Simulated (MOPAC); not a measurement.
# PM6 run of C2H9AlO (SMILES C[O+](C)[AlH3-])

What is the vertical ionisation energy of C2H9AlO at PM6? 

The calculation is run with MOPAC 23.2.5.

4 further runs of the same task are left out: 1 that didn't finish, 3 set aside as unsound or not needed.

## (1) The molecule

The species is C2H9AlO (13 atoms), meant as a singlet with charge 0. SMILES: `C[O+](C)[AlH3-]`. The shape was relaxed beforehand at PM6.

Bond lengths: C1–O2 1.468 Å, O2–C3 1.468 Å, O2–Al4 2.064 Å, C1–H5 1.100 Å, C1–H6 1.095 Å, C1–H7 1.094 Å, C3–H8 1.095 Å, C3–H9 1.094 Å, C3–H10 1.100 Å, Al4–H11 1.574 Å, Al4–H12 1.574 Å, Al4–H13 1.576 Å. Some angles: C1–O2–C3 110.8°, C1–O2–Al4 108.8°, C3–O2–Al4 108.8°, O2–C1–H5 103.8°, O2–C1–H6 107.5°, O2–C1–H7 112.4°, O2–C3–H8 107.5°, O2–C3–H9 112.4°, O2–C3–H10 103.8°, O2–Al4–H11 95.6°.

## (2) Vibrational wavenumbers at PM6

File calc.mop:

```
FORCE THERMO(200,600,200) PM6 AUX(PRECISION=6) T=10M THREADS=1

C[O+](C)[AlH3-]
C -0.124960 1 1.166843 1 -0.866249 1
O -0.484075 1 0.217526 1 0.194513 1
C 0.392199 1 0.384048 1 1.360725 1
Al -0.267723 1 -1.702569 1 -0.530073 1
H -0.887243 1 0.996669 1 -1.640829 1
H -0.229526 1 2.176169 1 -0.454616 1
H 0.886317 1 1.001682 1 -1.249945 1
H 0.277110 1 1.413500 1 1.715784 1
H 1.438923 1 0.162166 1 1.131823 1
H -0.020282 1 -0.316830 1 2.101442 1
H -1.296625 1 -1.538770 1 -1.709311 1
H -0.725266 1 -2.418975 1 0.794124 1
H 1.269993 1 -1.676903 1 -0.872220 1
```

Command:

```sh
$ mopac calc.mop
```

calc.out:

```text
MOPAC v23.2.5
PM6 CALCULATION RESULTS
[...]
           Empirical Formula: C2 H9 O Al  =    13 atoms
      MOLECULAR POINT GROUP   :   Cs
[...]
 DIPOLE           X         Y         Z       TOTAL
 POINT-CHG.    -2.169     3.142     2.107     4.361
 HYBRID        -0.012     0.017     0.157     0.159
 SUM           -2.181     3.160     2.265     4.457
          GRADIENT NORM =   0.09175
[...]
         ENERGY IS NOT MEANINGFULL. ZERO POINT ENERGY PRINTED
[...]
 FREQUENCY           -78.24         Al 4 -- H 12         +20.2% (-99.9%)      0.1%
[...]
 FREQUENCY           197.26         C  3 -- H  9         +15.9% (201.7%)      4.0%
[...]
 FREQUENCY          2671.09         C  3 -- H  9         +30.4% ( 57.2%)     99.0%
[...]
 FREQUENCY          2672.42         C  1 -- H  6         +29.0% ( 55.8%)     99.3%
[...]
 FREQUENCY          2748.83         C  3 -- H  8         +19.3% ( 42.2%)     97.2%
[...]
 FREQUENCY          2751.21         C  1 -- H  6         +19.1% ( 42.0%)     96.9%
[...]
   TEMP. (K)   PARTITION FUNCTION   H.O.F.    ENTHALPY  HEAT CAPACITY ENTROPY
                                   KCAL/MOL   CAL/MOLE    CAL/K/MOL  CAL/K/MOL
 298.00  VIB.     0.2900D+02                  2717.8373    19.0388    15.8117
         ROT.     0.8920D+05                   888.2803     2.9808    25.6322
         INT.     0.2587D+07                  3606.1176    22.0196    41.4439
         TRA.     0.6415D+27                  1480.4672     4.9680    38.9006
         TOT.                       22.110    5086.5847    26.9876    80.3445
 200.00  VIB.     0.6616D+01                  1160.9906    12.7523     9.5598
         ROT.     0.4904D+05                   596.1613     2.9808    24.4435
[...]
           FORCE CONSTANT IN CARTESIAN COORDINATES (Millidynes/A)
    ATOM   CHEMICAL       X               Y               Z
   NUMBER   SYMBOL  FORCE CONSTANT  FORCE CONSTANT  FORCE CONSTANT
      1       C        6.124186        6.666218        6.302574
      2       O        6.290719        5.664898        2.662713
      3       C        6.535380        6.255090        6.302509
      4      Al        5.602154        5.038103        3.463828
      5       H        1.000364        3.780667        0.562524
      6       H        1.123272        1.357772        2.885632
      7       H        1.304570        1.155442        2.903712
      8       H        0.993141        1.487945        2.885591
      9       H        0.792794        1.667408        2.903522
     10       H        4.019719        0.761114        0.562722
[...]
 * JOB ENDED NORMALLY *
[...]
```

Wall time 0.3 s (1 thread of AMD EPYC 7R43 (Zen 3), shared host).

## (3) The doublet cation: the energy at PM6

File run.mop:

```
PM6 UHF 1SCF DOUBLET DISP CHARGE=1 AUX(PRECISION=6) T=10M THREADS=1
PM6 energy

C     -0.124960 +1     1.166843 +1    -0.866249 +1
O     -0.484075 +1     0.217526 +1     0.194513 +1
C      0.392199 +1     0.384048 +1     1.360725 +1
Al    -0.267723 +1    -1.702569 +1    -0.530073 +1
H     -0.887243 +1     0.996669 +1    -1.640829 +1
H     -0.229526 +1     2.176169 +1    -0.454616 +1
H      0.886317 +1     1.001682 +1    -1.249945 +1
H      0.277110 +1     1.413500 +1     1.715784 +1
H      1.438923 +1     0.162166 +1     1.131823 +1
H     -0.020282 +1    -0.316830 +1     2.101442 +1
H     -1.296625 +1    -1.538770 +1    -1.709311 +1
H     -0.725266 +1    -2.418975 +1     0.794124 +1
H      1.269993 +1    -1.676903 +1    -0.872220 +1
```

Command:

```sh
$ mopac run.mop
```

run.out:

```text
MOPAC v23.2.5
PM6 CALCULATION RESULTS
[...]
           Empirical Formula: C2 H9 O Al  =    13 atoms
      MOLECULAR POINT GROUP   :   Cs
[...]
     SCF FIELD WAS ACHIEVED
[...]
                              SUM =        259.55641 KCAL/MOL = FINAL HEAT OF FORMATION
          TOTAL ENERGY            =       -696.74452 EV
          ELECTRONIC ENERGY       =      -2453.90486 EV
          CORE-CORE REPULSION     =       1757.16034 EV
          COSMO AREA              =        129.47 SQUARE ANGSTROMS
          COSMO VOLUME            =        122.92 CUBIC ANGSTROMS
          IONIZATION POTENTIAL    =         15.969114 EV
          ALPHA SOMO LUMO (EV)    =        -16.027 -4.403
          BETA  SOMO LUMO (EV)    =        -15.969 -9.934
          NO. OF ALPHA ELECTRONS  =         13
          NO. OF BETA  ELECTRONS  =         12
          MOLECULAR WEIGHT        =         76.0740         POINT GROUP:  Cs
[...]
                             CARTESIAN COORDINATES
   1    C       -0.124960000     1.166843000    -0.866249000
   2    O       -0.484075000     0.217526000     0.194513000
   3    C        0.392199000     0.384048000     1.360725000
   4   Al       -0.267723000    -1.702569000    -0.530073000
   5    H       -0.887243000     0.996669000    -1.640829000
   6    H       -0.229526000     2.176169000    -0.454616000
   7    H        0.886317000     1.001682000    -1.249945000
   8    H        0.277110000     1.413500000     1.715784000
   9    H        1.438923000     0.162166000     1.131823000
  10    H       -0.020282000    -0.316830000     2.101442000
  11    H       -1.296625000    -1.538770000    -1.709311000
  12    H       -0.725266000    -2.418975000     0.794124000
  13    H        1.269993000    -1.676903000    -0.872220000
[...]
              NET ATOMIC CHARGES AND DIPOLE CONTRIBUTIONS
  ATOM NO.   TYPE          CHARGE      No. of ELECS.   s-Pop       p-Pop       d-Pop
    1          C          -0.219803        4.2198     1.11491     3.10490
    2          O          -0.337179        6.3372     1.83522     4.50195
    3          C          -0.208467        4.2085     1.11512     3.09335
    4         Al           0.507828        2.4922     1.08613     1.37245     0.03360
    5          H           0.165920        0.8341     0.83408
    6          H           0.185339        0.8147     0.81466
    7          H           0.163537        0.8365     0.83646
    8          H           0.182171        0.8178     0.81783
    9          H           0.161341        0.8387     0.83866
   10          H           0.180404        0.8196     0.81960
   11          H           0.235639        0.7644     0.76436
   12          H           0.025683        0.9743     0.97432
[...]
 DIPOLE           X         Y         Z       TOTAL
 POINT-CHG.    -0.124    -1.696    -1.867     2.525
 HYBRID        -0.446     0.074    -0.302     0.544
 SUM           -0.570    -1.622    -2.168     2.767
[...]
                    (S**2)  =    0.763372
[...]
 * JOB ENDED NORMALLY *
[...]
```

Run time: 0.12 s. Hardware: 1 thread of AMD EPYC 7R43 (Zen 3), shared host.

## (4) Summary of results

Level: PM6.

```
                                          quantity                 value
                     run 2, PM6: heat of formation         22.1 kcal/mol
            run 2, PM6: lowest harmonic wavenumber  78i cm⁻¹ (imaginary)
           run 2, PM6: highest harmonic wavenumber             2751 cm⁻¹
                      doublet cation: total energy          -25.60489 Eh
        doublet cation: HOMO energy (over α and β)             -15.97 eV
        doublet cation: LUMO energy (over α and β)              -9.93 eV
                 doublet cation: heat of formation        259.6 kcal/mol
                              doublet cation: ⟨S²⟩                 0.763
vertical ionisation energy (to the doublet cation)             10.297 eV
```

In words: The vertical ionisation energy comes to 10.30 eV (237 kcal/mol). 1 mode is imaginary (lowest 78i cm⁻¹): a first-order saddle point.
